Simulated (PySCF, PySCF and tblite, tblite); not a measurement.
# C₂H₁₂O₂Si₄: a path driven as a shift of bonds, and NMR exchange, part 2 of 3

PySCF and tblite. Atoms count from 0. The steps go on from the part before.

### Step 9. Shieldings, start: BP86/pcSseg-1

What the job is given:

```
{"job": {"kind": "nmr", "xc": "BP86", "basis": "pcSseg-1", "pop": false}, "charge": 0, "multiplicity": 1}
C      2.772191    -1.060532     0.591834
C      1.374575    -0.630754     0.230675
O      0.699520    -1.199913    -0.599806
O      0.962715     0.414017     0.890306
Si    -0.571905     1.151058     0.700913
Si     0.105181     3.335948     0.310529
Si    -1.783347    -0.216572    -0.740065
Si    -2.010449    -2.443143    -0.148842
H      3.062079    -1.920529    -0.004025
H      3.458830    -0.234351     0.419877
H      2.804779    -1.311039     1.650141
H     -0.983378     1.000040     2.113321
H     -1.071205     4.210199     0.299973
H      1.041283     3.915286     1.284271
H      0.768812     3.501034    -0.991125
H     -3.117987     0.437717    -0.806126
H     -1.275551    -0.016085    -2.105822
H     -1.366323    -2.715442     1.143793
H     -1.454470    -3.387421    -1.116547
H     -3.420499    -2.818840     0.030055
```

Standard output:

```text
coarse grid: 18280 points
cycle   1  E = -1391.6503164843  dE =  6.457e-01  |g| = 1.060e+00  |ddm| = 4.030e+00
cycle   2  E = -1390.1530180938  dE =  1.497e+00  |g| = 2.706e+00  |ddm| = 4.574e+00
cycle   3  E = -1391.7367545498  dE = -1.584e+00  |g| = 7.507e-01  |ddm| = 4.419e+00
cycle   4  E = -1391.8486816180  dE = -1.119e-01  |g| = 2.292e-01  |ddm| = 7.346e-01
cycle   5  E = -1391.8546149274  dE = -5.933e-03  |g| = 1.326e-01  |ddm| = 3.519e-01
cycle   6  E = -1391.8587490259  dE = -4.134e-03  |g| = 2.103e-02  |ddm| = 1.579e-01
cycle   7  E = -1391.8588493286  dE = -1.003e-04  |g| = 5.178e-03  |ddm| = 2.268e-02
cycle   8  E = -1391.8588563837  dE = -7.055e-06  |g| = 1.640e-03  |ddm| = 8.134e-03
final grid: 157000 points
cycle   9  E = -1391.9485955182  dE = -2.077e-05  |g| = 1.089e-02  |ddm| = 2.588e-02
cycle  10  E = -1391.9485151652  dE =  8.035e-05  |g| = 2.341e-02  |ddm| = 2.295e-02
cycle  11  E = -1391.9486128636  dE = -9.770e-05  |g| = 4.111e-03  |ddm| = 1.796e-02
cycle  12  E = -1391.9486159424  dE = -3.079e-06  |g| = 1.326e-03  |ddm| = 3.875e-03
cycle  13  E = -1391.9486161409  dE = -1.985e-07  |g| = 3.212e-04  |ddm| = 1.051e-03
cycle  14  E = -1391.9486161651  dE = -2.419e-08  |g| = 2.479e-05  |ddm| = 2.829e-04
cycle  15  E = -1391.9486161652  dE = -1.060e-10  |g| = 9.570e-06  |ddm| = 3.537e-05
converged SCF energy = -1391.9486161652

GIAO shielding tensors (ppm)
atom      isotropic    diamagn.    paramagn.     s11        s22        s33       span
  0 C      157.493     250.450     -92.957    134.483    148.394    189.603     55.121
  1 C        6.485     254.131    -247.646    -78.663     28.198     69.919    148.582
  2 O     -106.572     408.722    -515.295   -376.362   -172.431    229.076    605.438
  3 O      135.683     406.512    -270.829     -7.117    169.825    244.341    251.458
  4 Si     340.632     883.542    -542.909    271.178    323.258    427.462    156.283
  5 Si     446.539     881.266    -434.727    417.434    448.215    473.969     56.535
  6 Si     458.756     882.316    -423.559    443.389    460.606    472.274     28.885
  7 Si     446.551     881.144    -434.593    430.452    440.479    468.722     38.270
  8 H       29.871      28.819       1.052     25.468     28.854     35.293      9.825
  9 H       29.554      29.107       0.447     25.634     28.868     34.159      8.526
 10 H       29.504      28.896       0.608     26.171     28.323     34.016      7.845
 11 H       26.075      31.106      -5.031     23.427     24.624     30.176      6.749
 12 H       28.243      28.788      -0.545     24.825     26.054     33.850      9.025
 13 H       27.780      29.098      -1.318     24.457     25.689     33.194      8.737
 14 H       28.069      29.902      -1.833     24.756     26.489     32.961      8.206
 15 H       28.148      29.898      -1.749     23.665     26.145     34.635     10.970
 16 H       27.473      31.221      -3.748     25.004     25.392     32.024      7.021
 17 H       28.254      30.537      -2.283     24.513     27.765     32.483      7.971
 18 H       27.916      29.618      -1.703     24.500     26.045     33.202      8.703
 19 H       28.093      28.786      -0.693     24.532     25.448     34.300      9.768
```

It took 47 s on 1 thread of Arm Neoverse V2, shared host; peak memory 0.88 GiB.

This run: HOMO -6.70 eV, LUMO -2.00 eV; dipole 2.18 D.

### Step 10. Shieldings, saddle of leg 1: BP86/pcSseg-1

What the job is given:

```
{"job": {"kind": "nmr", "xc": "BP86", "basis": "pcSseg-1", "pop": false}, "charge": 0, "multiplicity": 1}
C      2.361659    -1.400904     0.643922
C      1.257634    -0.393732     0.665367
O      1.078351     0.386918    -0.307362
O      0.464267    -0.292811     1.615099
Si    -0.490742     1.271819     0.540477
Si     0.233624     3.266534    -0.406487
Si    -2.056191    -0.142594    -0.419065
Si    -1.425022    -2.360721    -0.661240
H      1.983262    -2.311497     0.179791
H      3.194851    -1.028660     0.053801
H      2.676010    -1.631348     1.658229
H     -0.878157     1.638505     1.929078
H     -0.892659     4.205660    -0.345409
H      1.367886     3.937151     0.246251
H      0.605530     3.165029    -1.820572
H     -3.319780    -0.034643     0.332262
H     -2.420677     0.426579    -1.731926
H     -1.018824    -2.973877     0.608000
H     -0.264913    -2.490513    -1.555252
H     -2.456107    -3.236895    -1.224965
```

Standard output:

```text
coarse grid: 18280 points
cycle   1  E = -1391.6463877886  dE =  6.332e-01  |g| = 1.025e+00  |ddm| = 4.051e+00
cycle   2  E = -1390.9612296196  dE =  6.852e-01  |g| = 2.109e+00  |ddm| = 2.391e+00
cycle   3  E = -1391.8204983265  dE = -8.593e-01  |g| = 3.106e-01  |ddm| = 1.932e+00
cycle   4  E = -1391.8310688638  dE = -1.057e-02  |g| = 2.364e-01  |ddm| = 3.832e-01
cycle   5  E = -1391.8401509312  dE = -9.082e-03  |g| = 7.836e-02  |ddm| = 2.045e-01
cycle   6  E = -1391.8414982114  dE = -1.347e-03  |g| = 1.100e-02  |ddm| = 7.385e-02
cycle   7  E = -1391.8415282837  dE = -3.007e-05  |g| = 2.508e-03  |ddm| = 1.475e-02
cycle   8  E = -1391.8415304069  dE = -2.123e-06  |g| = 7.604e-04  |ddm| = 5.368e-03
final grid: 157000 points
cycle   9  E = -1391.9309589286  dE = -3.311e-05  |g| = 1.006e-02  |ddm| = 3.462e-02
cycle  10  E = -1391.9309021476  dE =  5.678e-05  |g| = 2.002e-02  |ddm| = 2.070e-02
cycle  11  E = -1391.9309755562  dE = -7.341e-05  |g| = 2.111e-03  |ddm| = 1.463e-02
cycle  12  E = -1391.9309760956  dE = -5.395e-07  |g| = 1.228e-03  |ddm| = 2.122e-03
cycle  13  E = -1391.9309763744  dE = -2.788e-07  |g| = 4.642e-04  |ddm| = 1.079e-03
cycle  14  E = -1391.9309764192  dE = -4.474e-08  |g| = 3.653e-05  |ddm| = 3.937e-04
cycle  15  E = -1391.9309764195  dE = -3.142e-10  |g| = 1.719e-05  |ddm| = 6.793e-05
converged SCF energy = -1391.9309764195

GIAO shielding tensors (ppm)
atom      isotropic    diamagn.    paramagn.     s11        s22        s33       span
  0 C      163.880     249.472     -85.592    150.630    152.176    188.835     38.205
  1 C        0.393     260.733    -260.341    -61.244    -35.418     97.840    159.085
  2 O      -49.815     409.646    -459.462   -141.158    -25.635     17.348    158.506
  3 O      -83.329     408.879    -492.208   -189.151   -105.782     44.946    234.096
  4 Si     354.105     878.907    -524.802    238.212    339.997    484.105    245.892
  5 Si     442.860     881.022    -438.161    415.800    438.112    474.668     58.868
  6 Si     443.218     882.754    -439.535    394.433    462.587    472.634     78.201
  7 Si     451.647     881.984    -430.337    436.067    448.925    469.949     33.882
  8 H       29.181      30.297      -1.116     24.925     29.321     33.299      8.374
  9 H       29.499      29.024       0.475     25.099     28.517     34.882      9.784
 10 H       29.506      28.184       1.323     25.379     28.006     35.134      9.754
 11 H       25.471      29.658      -4.187     22.409     24.635     29.369      6.960
 12 H       28.404      28.722      -0.318     25.123     26.190     33.900      8.777
 13 H       27.876      28.992      -1.116     24.790     25.864     32.974      8.185
 14 H       28.061      29.875      -1.814     24.644     26.442     33.098      8.454
 15 H       27.914      29.433      -1.519     24.067     25.639     34.036      9.968
 16 H       27.888      30.032      -2.144     24.082     26.343     33.239      9.157
 17 H       28.082      30.852      -2.770     24.414     27.242     32.590      8.176
 18 H       28.142      31.466      -3.324     24.612     27.358     32.456      7.844
 19 H       28.056      28.954      -0.898     24.453     25.294     34.420      9.968
```

Run time: 59 s. Hardware: 1 thread of Arm Neoverse V2, shared host; peak memory 0.89 GiB.

Key values: HOMO -6.67 eV, LUMO -2.17 eV; dipole 1.99 D.

The fields below are evaluated on a grid from the run's orbitals.

Frontier orbitals at BP86/pcSseg-1, with the share of their density that lies nearest to each atom:

```csv
orbital,energy (eV),lies on
HOMO,-6.67,"H11 19 %; Si4, Si5 about 17 % each; O2, O3 about 15 % each"
LUMO,-2.17,Si4 27 %; Si6 12 %; H11 8 %
```

ELF in a plane through or near 7 of the atoms.

Values, 10 rows by 14 columns:
```
0.00 0.00 0.00 0.00 0.00 0.00 0.00 0.00 0.00 0.00 0.00 0.00 0.00 0.00
0.00 0.00 0.00 0.00 0.00 0.00 0.00 0.02 0.04 0.01 0.00 0.00 0.00 0.00
0.00 0.00 0.00 0.00 0.00 0.00 0.00 0.71 0.80 0.14 0.02 0.00 0.00 0.00
0.00 0.01 0.97 1.00 0.24 0.03 0.36 0.44 0.41 1.00 0.85 0.00 0.00 0.00
0.00 0.01 0.81 0.90 0.34 0.12 0.75 0.77 0.18 0.07 0.00 0.00 0.00 0.00
0.00 0.05 0.83 0.11 0.12 0.77 0.33 0.06 0.10 0.40 0.31 0.04 0.00 0.00
0.00 0.16 1.00 0.98 0.19 0.31 0.74 0.16 0.92 0.58 0.25 0.08 0.00 0.00
0.00 0.00 0.08 0.08 0.00 0.08 0.90 0.15 0.73 0.73 1.00 0.90 0.00 0.00
0.00 0.00 0.00 0.00 0.00 0.02 0.19 0.12 0.02 0.06 0.76 0.10 0.00 0.00
0.00 0.00 0.00 0.00 0.00 0.00 0.00 0.00 0.00 0.00 0.00 0.00 0.00 0.00
```
The map spans 13.6 Å across and 11.4 Å up, centred on the molecule. Atoms in the plane (x, y in Å): C0 (1.4, 2.5), O2 (-0.4, 0.9), Si5 (-3.3, 0.1), Si7 (2.4, -1.5), H8 (2.3, 2.0), H13 (-4.0, 1.3), H19 (3.3, -2.7).

On the surface of density 0.002 e/bohr³ the electrostatic potential runs from -1.04 V near O3 to 1.15 V near Si4.

### Step 11. Shieldings, end: BP86/pcSseg-1

What the job is given:

```
{"job": {"kind": "nmr", "xc": "BP86", "basis": "pcSseg-1", "pop": false}, "charge": 0, "multiplicity": 1}
C      2.772183    -1.015990     0.648981
C      1.362671    -0.630108     0.285077
O      0.971869     0.491081     0.819794
O      0.664527    -1.293593    -0.451224
Si    -0.558989     1.215839     0.564055
Si     0.130077     3.321740    -0.125899
Si    -1.814753    -0.315766    -0.656199
Si    -2.034579    -2.440489     0.235578
H      3.461214    -0.376335     0.099724
H      2.934754    -0.857004     1.711865
H      2.953326    -2.052805     0.382389
H     -0.938285     1.259541     1.992934
H     -1.045296     4.182029    -0.291318
H      1.042165     4.035886     0.778422
H      0.825550     3.303184    -1.421580
H     -3.145621     0.337479    -0.776414
H     -1.340350    -0.302743    -2.048132
H     -1.379021    -2.528694     1.548390
H     -1.481404    -3.508733    -0.595201
H     -3.442054    -2.790989     0.475976
```

Standard output:

```text
coarse grid: 18280 points
cycle   1  E = -1391.6506824670  dE =  6.466e-01  |g| = 1.059e+00  |ddm| = 4.031e+00
cycle   2  E = -1390.1760663476  dE =  1.475e+00  |g| = 2.694e+00  |ddm| = 4.537e+00
cycle   3  E = -1391.7389112219  dE = -1.563e+00  |g| = 7.450e-01  |ddm| = 4.379e+00
cycle   4  E = -1391.8489058196  dE = -1.100e-01  |g| = 2.291e-01  |ddm| = 7.292e-01
cycle   5  E = -1391.8549178130  dE = -6.012e-03  |g| = 1.306e-01  |ddm| = 3.474e-01
cycle   6  E = -1391.8589391293  dE = -4.021e-03  |g| = 2.085e-02  |ddm| = 1.559e-01
cycle   7  E = -1391.8590364486  dE = -9.732e-05  |g| = 5.099e-03  |ddm| = 2.249e-02
cycle   8  E = -1391.8590433391  dE = -6.891e-06  |g| = 1.611e-03  |ddm| = 8.005e-03
final grid: 157000 points
cycle   9  E = -1391.9484900722  dE = -1.857e-05  |g| = 1.166e-02  |ddm| = 2.679e-02
cycle  10  E = -1391.9483934283  dE =  9.664e-05  |g| = 2.552e-02  |ddm| = 2.543e-02
cycle  11  E = -1391.9485098600  dE = -1.164e-04  |g| = 4.440e-03  |ddm| = 1.976e-02
cycle  12  E = -1391.9485135606  dE = -3.701e-06  |g| = 1.327e-03  |ddm| = 4.084e-03
cycle  13  E = -1391.9485138040  dE = -2.434e-07  |g| = 3.238e-04  |ddm| = 1.030e-03
cycle  14  E = -1391.9485137940  dE =  9.971e-09  |g| = 2.468e-05  |ddm| = 2.765e-04
cycle  15  E = -1391.9485137941  dE = -1.023e-10  |g| = 9.017e-06  |ddm| = 3.428e-05
converged SCF energy = -1391.9485137941

GIAO shielding tensors (ppm)
atom      isotropic    diamagn.    paramagn.     s11        s22        s33       span
  0 C      157.600     250.452     -92.852    134.521    148.861    189.419     54.897
  1 C        6.439     254.170    -247.731    -78.437     27.870     69.883    148.320
  2 O      134.496     406.565    -272.069     -7.904    168.748    242.645    250.549
  3 O     -104.562     408.722    -513.284   -373.370   -172.533    232.217    605.588
  4 Si     340.484     883.559    -543.074    270.629    323.610    427.214    156.585
  5 Si     446.773     881.291    -434.518    417.892    448.964    473.463     55.571
  6 Si     458.749     882.332    -423.583    444.056    460.208    471.984     27.928
  7 Si     446.598     881.138    -434.540    429.820    441.046    468.928     39.108
  8 H       29.458      28.874       0.584     26.011     28.239     34.123      8.112
  9 H       29.626      29.174       0.452     25.791     28.915     34.174      8.383
 10 H       29.842      28.765       1.077     25.488     28.862     35.175      9.687
 11 H       26.068      31.089      -5.022     23.450     24.610     30.142      6.692
 12 H       28.248      28.822      -0.574     24.804     26.098     33.842      9.038
 13 H       27.785      29.091      -1.306     24.473     25.666     33.217      8.744
 14 H       28.071      29.944      -1.873     24.783     26.468     32.962      8.178
 15 H       28.153      29.906      -1.753     23.687     26.125     34.648     10.961
 16 H       27.484      31.233      -3.749     25.033     25.371     32.048      7.014
 17 H       28.236      30.502      -2.266     24.512     27.738     32.458      7.946
 18 H       27.916      29.642      -1.727     24.475     26.083     33.189      8.714
 19 H       28.089      28.766      -0.677     24.524     25.433     34.310      9.786
```

Wall time 48 s (1 thread of Arm Neoverse V2, shared host); peak memory 0.89 GiB.

This run: HOMO -6.70 eV, LUMO -1.99 eV; dipole 2.17 D.

### Step 12. The path in numbers

What the job is given:

```
{"job": {"smiles": "CC(=O)O[SiH]([SiH3])[SiH2][SiH3]", "charge": 0, "mult": 1, "motion": "shift", "what": "1,3-shift across a carboxyl group", "atoms": [4, 3, 2], "drives": [{"terms": [["d", [4, 3], 1], ["d", [4, 2], -1]], "neg": true, "n": 14}], "study": "path", "level": {"kind": "nmr", "xc": "BP86", "basis": "pcSseg-1"}, "fields": [250, 400, 500], "first": 4, "seed": 891, "kind": "path"}, "charge": 0, "multiplicity": 1}
C      2.772191    -1.060532     0.591834
C      1.374575    -0.630754     0.230675
O      0.699520    -1.199913    -0.599806
O      0.962715     0.414017     0.890306
Si    -0.571905     1.151058     0.700913
Si     0.105181     3.335948     0.310529
Si    -1.783347    -0.216572    -0.740065
Si    -2.010449    -2.443143    -0.148842
H      3.062079    -1.920529    -0.004025
H      3.458830    -0.234351     0.419877
H      2.804779    -1.311039     1.650141
H     -0.983378     1.000040     2.113321
H     -1.071205     4.210199     0.299973
H      1.041283     3.915286     1.284271
H      0.768812     3.501034    -0.991125
H     -3.117987     0.437717    -0.806126
H     -1.275551    -0.016085    -2.105822
H     -1.366323    -2.715442     1.143793
H     -1.454470    -3.387421    -1.116547
H     -3.420499    -2.818840     0.030055
```

Standard output:

```text
stationary points (kcal/mol above the start)
  n  kind          group   xTB      DFT    lowest mode
  0  minimum      C1       0.00     0.00      19.3
  1  saddle       C1      14.20    10.63    -248.2
  2  minimum      C1       0.02     0.04      18.6

GFN2-xTB energies: T/K, barrier G, reaction G (kcal/mol), k forward, k back (1/s)
 150.00    13.65     0.03    4.1e-08   4.49e-08
 200.00    13.67     0.03    0.00482    0.00514
 250.00    13.70     0.02       5.53        5.8
 298.15    13.73     0.02        536        555
 350.00    13.77     0.02   1.83e+04   1.87e+04
 400.00    13.83     0.01   2.33e+05   2.37e+05
 500.00    13.95     0.01   8.29e+06   8.34e+06

BP86/pcSseg-1 + D3(BJ) energies: T/K, barrier G, reaction G (kcal/mol), k forward, k back (1/s)
 150.00    10.08     0.06    0.00654    0.00788
 200.00    10.10     0.05       38.5       44.1
 250.00    10.13     0.05   7.33e+03   8.13e+03
 298.15    10.16     0.05   2.22e+05   2.41e+05
 350.00    10.20     0.05    3.1e+06   3.31e+06
 400.00    10.26     0.04   2.08e+07   2.19e+07
 500.00    10.38     0.03   3.02e+08   3.12e+08
```

Barriers by level (kcal/mol; entropies in cal/(mol K)). Zero-point and thermal terms come from xTB in every row. ΔG‡ leaves symmetry out; the rate counts one path; effective ΔG‡, where given, is the barrier that would give that rate by Eyring's equation alone:

```csv
level,ΔE‡,with zero-point,ΔH‡,ΔS‡,ΔG‡ (298 K),ΔE of reaction,k at 298 K (1/s),effective ΔG‡
GFN2-xTB,14.20,13.60,13.42,-1.0,13.73,0.02,5.4e+02,13.73
BP86/pcSseg-1 + D3(BJ),10.63,10.03,9.85,-1.0,10.16,0.04,2.2e+05,10.16
```

Sites that the driver pairs across this motion, and where their lines would merge (no couplings; faster rotations or exchange between molecules can average them sooner):

```csv
nucleus,sites: shielding (ppm),proton frequency (MHz),spread (Hz),coalescence (K),lines at 298 K
17O,O2: -106.6; O2 (end): 134.5,250,8173,259,–
17O,O2: -106.6; O2 (end): 134.5,400,13077,265,–
17O,O2: -106.6; O2 (end): 134.5,500,16346,268,–
17O,O3: 135.7; O3 (end): -104.6,250,8145,259,–
17O,O3: 135.7; O3 (end): -104.6,400,13032,265,–
17O,O3: 135.7; O3 (end): -104.6,500,16291,268,–
```

Rows that set an atom against itself at the end compare its shielding in the two forms.

Lines of quadrupolar nuclei are broad, so their coalescence could hardly be seen.

(Part 2 of 3 ends here.)
